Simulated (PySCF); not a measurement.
# BiH3: NMR shieldings, spin-spin couplings, relativistic core levels, part 2 of 2

PySCF 2.14.0. Atoms count from 0.

## Step 8: NMR shieldings: PBE/pcJ-1 Bi:dyall-v2z, spin-free

What the job is given:

```
{"job": {"kind": "hnmr", "xc": "PBE", "basis": {"default": "pcJ-1", "Bi": "dyall-v2z"}, "rel": "sf"}, "charge": 0, "multiplicity": 1}
Bi    -0.005617     0.005484     0.775529
H      1.469409    -0.029204    -0.247771
H     -0.708092     1.282831    -0.272703
H     -0.755690    -1.259122    -0.255064
```

Level: PBE/pcJ-1 Bi:dyall-v2z GIAO NMR shielding, spin-free X2C, Gaussian nuclei, gas phase.

Output:

```text
spin-free SCF
coarse grid: 16176 points
cycle   1  E = -21537.4864222507  dE = -1.183e+00  |g| = 2.634e+00  |ddm| = 1.727e+00
cycle   2  E = -21537.4857184563  dE =  7.038e-04  |g| = 3.180e-01  |ddm| = 2.260e-01
cycle   3  E = -21537.4814621980  dE =  4.256e-03  |g| = 4.179e-01  |ddm| = 3.381e-01
cycle   4  E = -21537.4897007613  dE = -8.239e-03  |g| = 2.061e-02  |ddm| = 2.432e-01
cycle   5  E = -21537.4897716805  dE = -7.092e-05  |g| = 3.747e-03  |ddm| = 3.148e-02
cycle   6  E = -21537.4897747471  dE = -3.067e-06  |g| = 1.063e-03  |ddm| = 5.416e-03
final grid: 31312 points
cycle   7  E = -21537.4816550758  dE = -5.928e-04  |g| = 1.367e-01  |ddm| = 3.313e-03
cycle   8  E = -21537.4816543277  dE =  7.481e-07  |g| = 2.461e-03  |ddm| = 4.764e-03
cycle   9  E = -21537.4816525599  dE =  1.768e-06  |g| = 3.662e-03  |ddm| = 7.239e-03
cycle  10  E = -21537.4816557040  dE = -3.144e-06  |g| = 4.643e-04  |ddm| = 4.411e-03
cycle  11  E = -21537.4816557118  dE = -7.767e-09  |g| = 2.284e-05  |ddm| = 2.051e-04
converged SCF energy = -21537.4816557118
check of the scalar solution
cycle   1  E = -21537.4816557118  dE = -2.154e+04  |FDS-SDF| = 2.284e-05
cycle   2  E = -21537.4816557117  dE =  4.729e-11  |FDS-SDF| = 3.274e-05
converged, E = -21537.4816557117

Field gradients (au) and densities at the nuclei (bohr^-3)
atom        Vxx        Vyy        Vzz        centre      nuclear mean
  0 Bi     2.6696     2.6701    -5.3397    2955310.202    2683325.939
  1 H     -0.0480    -0.0517     0.0997          0.388          0.388
  2 H     -0.0480    -0.0517     0.0997          0.388          0.388
  3 H     -0.0480    -0.0517     0.0997          0.388          0.388
without picture change
  0 Bi                          -6.7635                   7928744.992

Core orbital energies (eV)
atom   shell        mean    spread
  0 Bi 1s       -90285.648   0.000
  0 Bi 2s       -16218.233   0.000
  0 Bi 3s        -3915.429   0.000
  0 Bi 4s         -898.332   0.000
  0 Bi 5s         -156.617   0.000
  0 Bi 6s          -15.436   0.000
  0 Bi 2p       -13951.553   0.009
  0 Bi 3p        -3263.933   0.019
  0 Bi 4p         -683.400   0.041
  0 Bi 5p          -95.894   0.107
  0 Bi 3d        -2574.742   0.017
  0 Bi 4d         -428.293   0.041
  0 Bi 5d          -26.671   0.210
  0 Bi 4f         -151.839   0.045

Shielding tensors (ppm)
atom      isotropic    diamagn.    paramagn.     s11        s22        s33       span
  0 Bi     6829.11    10480.00    -3650.89    6653.55    6916.86    6916.94     263.39
  1 H        27.63       27.11        0.52      18.01      18.80      46.07      28.06
  2 H        27.63       27.11        0.52      18.01      18.80      46.07      28.07
  3 H        27.63       27.11        0.52      18.01      18.80      46.07      28.07
```

Wall time 13 s (1 thread of Intel Xeon Platinum 8488C, shared host); peak memory 0.75 GiB.

## Step 9: NMR shieldings: PBE/pcJ-1 Bi:dyall-v2z, spin-free

What the job is given:

```
{"job": {"kind": "hnmr", "xc": "PBE", "basis": {"default": "pcJ-1", "Bi": "dyall-v2z"}, "rel": "sf", "two": true}, "charge": 0, "multiplicity": 1}
Bi    -0.005617     0.005484     0.775529
H      1.469409    -0.029204    -0.247771
H     -0.708092     1.282831    -0.272703
H     -0.755690    -1.259122    -0.255064
```

Method: PBE/pcJ-1 Bi:dyall-v2z GIAO NMR shielding, X2C without spin-orbit coupling but with the spin-dependent field terms, Gaussian nuclei, gas phase.

Output:

```text
spin-free SCF
coarse grid: 16176 points
cycle   1  E = -21537.4864222507  dE = -1.183e+00  |g| = 2.634e+00  |ddm| = 1.727e+00
cycle   2  E = -21537.4857184563  dE =  7.038e-04  |g| = 3.180e-01  |ddm| = 2.260e-01
cycle   3  E = -21537.4814621980  dE =  4.256e-03  |g| = 4.179e-01  |ddm| = 3.381e-01
cycle   4  E = -21537.4897007613  dE = -8.239e-03  |g| = 2.061e-02  |ddm| = 2.432e-01
cycle   5  E = -21537.4897716805  dE = -7.092e-05  |g| = 3.747e-03  |ddm| = 3.148e-02
cycle   6  E = -21537.4897747471  dE = -3.067e-06  |g| = 1.063e-03  |ddm| = 5.416e-03
final grid: 31312 points
cycle   7  E = -21537.4816550758  dE = -5.928e-04  |g| = 1.367e-01  |ddm| = 3.313e-03
cycle   8  E = -21537.4816543277  dE =  7.481e-07  |g| = 2.461e-03  |ddm| = 4.764e-03
cycle   9  E = -21537.4816525599  dE =  1.768e-06  |g| = 3.662e-03  |ddm| = 7.239e-03
cycle  10  E = -21537.4816557040  dE = -3.144e-06  |g| = 4.643e-04  |ddm| = 4.411e-03
cycle  11  E = -21537.4816557118  dE = -7.767e-09  |g| = 2.284e-05  |ddm| = 2.051e-04
converged SCF energy = -21537.4816557118
two-component SCF
cycle   1  E = -21537.4816557121  dE = -2.154e+04  |FDS-SDF| = 2.284e-05
cycle   2  E = -21537.4816557121  dE =  4.366e-11  |FDS-SDF| = 3.274e-05
converged, E = -21537.4816557121

Field gradients (au) and densities at the nuclei (bohr^-3)
atom        Vxx        Vyy        Vzz        centre      nuclear mean
  0 Bi     2.6696     2.6701    -5.3397    2955310.202    2683325.939
  1 H     -0.0480    -0.0517     0.0997          0.388          0.388
  2 H     -0.0480    -0.0517     0.0997          0.388          0.388
  3 H     -0.0480    -0.0517     0.0997          0.388          0.388
without picture change
  0 Bi                          -6.7635                   7928744.992

Core orbital energies (eV)
atom   shell        mean    spread
  0 Bi 1s       -90285.648   0.000
  0 Bi 2s       -16218.233   0.000
  0 Bi 3s        -3915.429   0.000
  0 Bi 4s         -898.332   0.000
  0 Bi 5s         -156.617   0.000
  0 Bi 6s          -15.436   0.000
  0 Bi 2p1/2    -13951.556   0.000
  0 Bi 2p3/2    -13951.552   0.009
  0 Bi 3p1/2     -3263.940   0.000
  0 Bi 3p3/2     -3263.930   0.019
  0 Bi 4p1/2      -683.414   0.000
  0 Bi 4p3/2      -683.393   0.041
  0 Bi 5p1/2       -95.930   0.000
  0 Bi 5p3/2       -95.877   0.107
  0 Bi 3d3/2     -2574.750   0.000
  0 Bi 3d5/2     -2574.737   0.005
  0 Bi 4d3/2      -428.313   0.000
  0 Bi 4d5/2      -428.279   0.010
  0 Bi 5d3/2       -26.765   0.000
  0 Bi 5d5/2       -26.608   0.080
  0 Bi 4f5/2      -151.856   0.026
  0 Bi 4f7/2      -151.826   0.019

Shielding tensors (ppm)
atom      isotropic    diamagn.    paramagn.     s11        s22        s33       span
  0 Bi    12909.61     8863.16     4046.44   12730.99   12998.87   12998.95     267.96
  1 H        27.71       27.11        0.60      18.12      18.91      46.09      27.97
  2 H        27.71       27.11        0.60      18.12      18.91      46.10      27.97
  3 H        27.71       27.11        0.60      18.12      18.91      46.10      27.97
```

Run time: 28 s. Hardware: 1 thread of Intel Xeon Platinum 8488C, shared host; peak memory 0.79 GiB.

## Step 10: Spin-spin couplings: PBE/pcJ-1 Bi:dyall-v2z, spin-free

What the job is given:

```
{"job": {"kind": "hj", "xc": "PBE", "basis": {"default": "pcJ-1", "Bi": "dyall-v2z"}, "rel": "sf", "atoms": [0]}, "charge": 0, "multiplicity": 1}
Bi    -0.005617     0.005484     0.775529
H      1.469409    -0.029204    -0.247771
H     -0.708092     1.282831    -0.272703
H     -0.755690    -1.259122    -0.255064
```

Method: PBE/pcJ-1 Bi:dyall-v2z indirect spin-spin coupling, X2C without spin-orbit coupling, Gaussian nuclei, gas phase.

Output:

```text
spin-free SCF
coarse grid: 16176 points
cycle   1  E = -21537.4864222507  dE = -1.183e+00  |g| = 2.634e+00  |ddm| = 1.727e+00
cycle   2  E = -21537.4857184563  dE =  7.038e-04  |g| = 3.180e-01  |ddm| = 2.260e-01
cycle   3  E = -21537.4814621980  dE =  4.256e-03  |g| = 4.179e-01  |ddm| = 3.381e-01
cycle   4  E = -21537.4897007613  dE = -8.239e-03  |g| = 2.061e-02  |ddm| = 2.432e-01
cycle   5  E = -21537.4897716805  dE = -7.092e-05  |g| = 3.747e-03  |ddm| = 3.148e-02
cycle   6  E = -21537.4897747471  dE = -3.067e-06  |g| = 1.063e-03  |ddm| = 5.416e-03
final grid: 31312 points
cycle   7  E = -21537.4816550758  dE = -5.928e-04  |g| = 1.367e-01  |ddm| = 3.313e-03
cycle   8  E = -21537.4816543277  dE =  7.481e-07  |g| = 2.461e-03  |ddm| = 4.764e-03
cycle   9  E = -21537.4816525599  dE =  1.768e-06  |g| = 3.662e-03  |ddm| = 7.239e-03
cycle  10  E = -21537.4816557040  dE = -3.144e-06  |g| = 4.643e-04  |ddm| = 4.411e-03
cycle  11  E = -21537.4816557118  dE = -7.767e-09  |g| = 2.284e-05  |ddm| = 2.051e-04
converged SCF energy = -21537.4816557118
two-component SCF
cycle   1  E = -21537.4816557121  dE = -2.154e+04  |FDS-SDF| = 2.284e-05
cycle   2  E = -21537.4816557121  dE =  4.366e-11  |FDS-SDF| = 3.274e-05
converged, E = -21537.4816557121

Indirect spin-spin couplings
  i        j     bonds      J/Hz   K/1e19 T2/J   anisotropy/Hz
  0 209Bi   1   1H    1     -821.14     -418.04       856.8
  0 209Bi   2   1H    1     -820.96     -417.95       856.7
  0 209Bi   3   1H    1     -820.95     -417.94       856.7
```

Wall time 22 s (1 thread of Intel Xeon Platinum 8488C, shared host); peak memory 0.66 GiB.

## Step 11: NMR shieldings: PBE/pcJ-1 Bi:dyall-v2z (no two-electron spin-orbit screening), spin–orbit

What the job is given:

```
{"job": {"kind": "hnmr", "xc": "PBE", "basis": {"default": "pcJ-1", "Bi": "dyall-v2z"}, "rel": "so", "snso": false}, "charge": 0, "multiplicity": 1}
Bi    -0.005617     0.005484     0.775529
H      1.469409    -0.029204    -0.247771
H     -0.708092     1.282831    -0.272703
H     -0.755690    -1.259122    -0.255064
```

With the program's defaults for keys left out, this is: PBE/pcJ-1 Bi:dyall-v2z GIAO NMR shielding, X2C with spin-orbit coupling, one-electron part alone, Gaussian nuclei, gas phase.

Output:

```text
spin-free SCF
coarse grid: 16176 points
cycle   1  E = -21537.4864222507  dE = -1.183e+00  |g| = 2.634e+00  |ddm| = 1.727e+00
cycle   2  E = -21537.4857184563  dE =  7.038e-04  |g| = 3.180e-01  |ddm| = 2.260e-01
cycle   3  E = -21537.4814621980  dE =  4.256e-03  |g| = 4.179e-01  |ddm| = 3.381e-01
cycle   4  E = -21537.4897007613  dE = -8.239e-03  |g| = 2.061e-02  |ddm| = 2.432e-01
cycle   5  E = -21537.4897716805  dE = -7.092e-05  |g| = 3.747e-03  |ddm| = 3.148e-02
cycle   6  E = -21537.4897747471  dE = -3.067e-06  |g| = 1.063e-03  |ddm| = 5.416e-03
final grid: 31312 points
cycle   7  E = -21537.4816550758  dE = -5.928e-04  |g| = 1.367e-01  |ddm| = 3.313e-03
cycle   8  E = -21537.4816543277  dE =  7.481e-07  |g| = 2.461e-03  |ddm| = 4.764e-03
cycle   9  E = -21537.4816525599  dE =  1.768e-06  |g| = 3.662e-03  |ddm| = 7.239e-03
cycle  10  E = -21537.4816557040  dE = -3.144e-06  |g| = 4.643e-04  |ddm| = 4.411e-03
cycle  11  E = -21537.4816557118  dE = -7.767e-09  |g| = 2.284e-05  |ddm| = 2.051e-04
converged SCF energy = -21537.4816557118
two-component SCF
cycle   1  E = -21521.8648460394  dE = -2.152e+04  |FDS-SDF| = 6.801e+02
cycle   2  E = -21566.0966404585  dE = -4.423e+01  |FDS-SDF| = 1.285e+00
cycle   3  E = -21566.0966964500  dE = -5.599e-05  |FDS-SDF| = 2.691e-01
cycle   4  E = -21566.0961521812  dE =  5.443e-04  |FDS-SDF| = 2.304e-01
cycle   5  E = -21566.0979449573  dE = -1.793e-03  |FDS-SDF| = 2.405e-02
cycle   6  E = -21566.0980032607  dE = -5.830e-05  |FDS-SDF| = 6.100e-03
cycle   7  E = -21566.0980124958  dE = -9.235e-06  |FDS-SDF| = 8.599e-04
cycle   8  E = -21566.0980126135  dE = -1.177e-07  |FDS-SDF| = 9.086e-05
cycle   9  E = -21566.0980126150  dE = -1.546e-09  |FDS-SDF| = 2.217e-05
converged, E = -21566.0980126150

Field gradients (au) and densities at the nuclei (bohr^-3)
atom        Vxx        Vyy        Vzz        centre      nuclear mean
  0 Bi     2.7713     2.7717    -5.5430    2984035.962    2710300.089
  1 H     -0.0473    -0.0510     0.0983          0.387          0.387
  2 H     -0.0473    -0.0510     0.0984          0.387          0.387
  3 H     -0.0473    -0.0510     0.0984          0.387          0.387
without picture change
  0 Bi                          -6.9837                   7927257.720

Core orbital energies (eV)
atom   shell        mean    spread
  0 Bi 1s       -90256.027   0.000
  0 Bi 2s       -16211.037   0.000
  0 Bi 3s        -3913.217   0.000
  0 Bi 4s         -897.609   0.000
  0 Bi 5s         -156.355   0.000
  0 Bi 6s          -15.356   0.000
  0 Bi 2p1/2    -15622.441   0.000
  0 Bi 2p3/2    -13254.269   0.006
  0 Bi 3p1/2     -3636.786   0.000
  0 Bi 3p3/2     -3105.686   0.013
  0 Bi 4p1/2      -775.420   0.000
  0 Bi 4p3/2      -644.371   0.028
  0 Bi 5p1/2      -113.617   0.000
  0 Bi 5p3/2       -88.363   0.074
  0 Bi 3d3/2     -2649.081   0.011
  0 Bi 3d5/2     -2524.228   0.015
  0 Bi 4d3/2      -444.467   0.028
  0 Bi 4d5/2      -417.135   0.037
  0 Bi 5d3/2       -28.623   0.089
  0 Bi 5d5/2       -25.180   0.156
  0 Bi 4f5/2      -156.181   0.038
  0 Bi 4f7/2      -148.016   0.043

Shielding tensors (ppm)
atom      isotropic    diamagn.    paramagn.     s11        s22        s33       span
  0 Bi    12173.91     8949.74     3224.17   12028.87   12028.95   12463.91     435.04
  1 H        27.71       26.59        1.12      16.33      28.92      37.89      21.56
  2 H        27.71       26.59        1.12      16.32      28.93      37.88      21.56
  3 H        27.71       26.59        1.12      16.32      28.93      37.89      21.56
```

Run time: 35 s. Hardware: 1 thread of Intel Xeon Platinum 8488C, shared host; peak memory 0.88 GiB.

From this job:

| quantity | value |
| --- | --- |
| energy from spin-orbit coupling | -28.6164 Eh |

## Step 12: Shieldings side by side

| run | Bi0 | H1 | H2 | H3 | time |
| --- | --- | --- | --- | --- | --- |
| step 3, PBE/pcJ-1 Bi:dyall-v2z, spin–orbit | 12207.8 | 27.9 | 27.9 | 27.9 | 30 s |
| step 6, PBE/pcJ-1 Bi:dyall-v2z, non-relativistic | 6864.3 | 28.2 | 28.2 | 28.2 | 10 s |
| step 8, PBE/pcJ-1 Bi:dyall-v2z, spin-free | 6829.1 | 27.6 | 27.6 | 27.6 | 13 s |
| step 9, PBE/pcJ-1 Bi:dyall-v2z, spin-free with spin-dependent field terms | 12909.6 | 27.7 | 27.7 | 27.7 | 28 s |
| step 11, PBE/pcJ-1 Bi:dyall-v2z (no two-electron spin-orbit screening), spin–orbit (one-electron part alone) | 12173.9 | 27.7 | 27.7 | 27.7 | 35 s |

## Step 13: What came out

The summary covers parts 1 to 2.

| quantity | value |
| --- | --- |
| rotational constants (main isotopes) | 78.43, 78.42, 77.58 GHz |
| energy from spin-orbit coupling (step 3, PBE/pcJ-1 Bi:dyall-v2z, spin–orbit) | -27.0783 Eh |
| shieldings (step 3, PBE/pcJ-1 Bi:dyall-v2z, spin–orbit) | Bi0 12207.8, H1 27.9, H2 27.9, H3 27.9 ppm |
| energy from spin-orbit coupling (step 4, PBE/pcJ-1 Bi:dyall-v2z, spin–orbit) | -27.0783 Eh |
| largest reduced coupling (step 4, PBE/pcJ-1 Bi:dyall-v2z, spin–orbit) | Bi0–H1: J = -1045.3 Hz, K = -532·10¹⁹ T²/J |
| Bi0 4f7/2 binding energy (step 5, PBE/pcJ-1 Bi:dyall-v2z, spin–orbit) | 163.6 eV, 4f5/2 169.1 eV |
| Bi0 4d5/2 binding energy (step 5, PBE/pcJ-1 Bi:dyall-v2z, spin–orbit) | 432.8 eV, 4d3/2 456.8 eV |
| energy from spin-orbit coupling (step 5, PBE/pcJ-1 Bi:dyall-v2z, spin–orbit) | -27.0783 Eh |
| shieldings (step 6, PBE/pcJ-1 Bi:dyall-v2z, non-relativistic) | Bi0 6864.3, H1 28.2, H2 28.2, H3 28.2 ppm |
| largest reduced coupling (step 7, PBE/pcJ-1 Bi:dyall-v2z, non-relativistic) | Bi0–H2: J = 36.0 Hz, K = 18·10¹⁹ T²/J |
| shieldings (step 8, PBE/pcJ-1 Bi:dyall-v2z, spin-free) | Bi0 6829.1, H1 27.6, H2 27.6, H3 27.6 ppm |
| shieldings (step 9, PBE/pcJ-1 Bi:dyall-v2z, spin-free with spin-dependent field terms) | Bi0 12909.6, H1 27.7, H2 27.7, H3 27.7 ppm |
| largest reduced coupling (step 10, PBE/pcJ-1 Bi:dyall-v2z, spin-free) | Bi0–H1: J = -821.1 Hz, K = -418·10¹⁹ T²/J |
| energy from spin-orbit coupling (step 11, PBE/pcJ-1 Bi:dyall-v2z (no two-electron spin-orbit screening), spin–orbit (one-electron part alone)) | -28.6164 Eh |
| shieldings (step 11, PBE/pcJ-1 Bi:dyall-v2z (no two-electron spin-orbit screening), spin–orbit (one-electron part alone)) | Bi0 12173.9, H1 27.7, H2 27.7, H3 27.7 ppm |

**Reading.** Over 3 steps the energy fell by 0.016 eV; of the close pairs, Bi0–H2 changed most, 1.770 to 1.796 Å. No frequency check was run at this level, so the end point may be a saddle. In step 3, Bi0 has the widest tensor, 399 ppm. Couplings to heavy atoms from non-relativistic runs lack large relativistic terms. Bi0 moves most between the runs, by 6080 ppm; the labels say what changes from run to run.
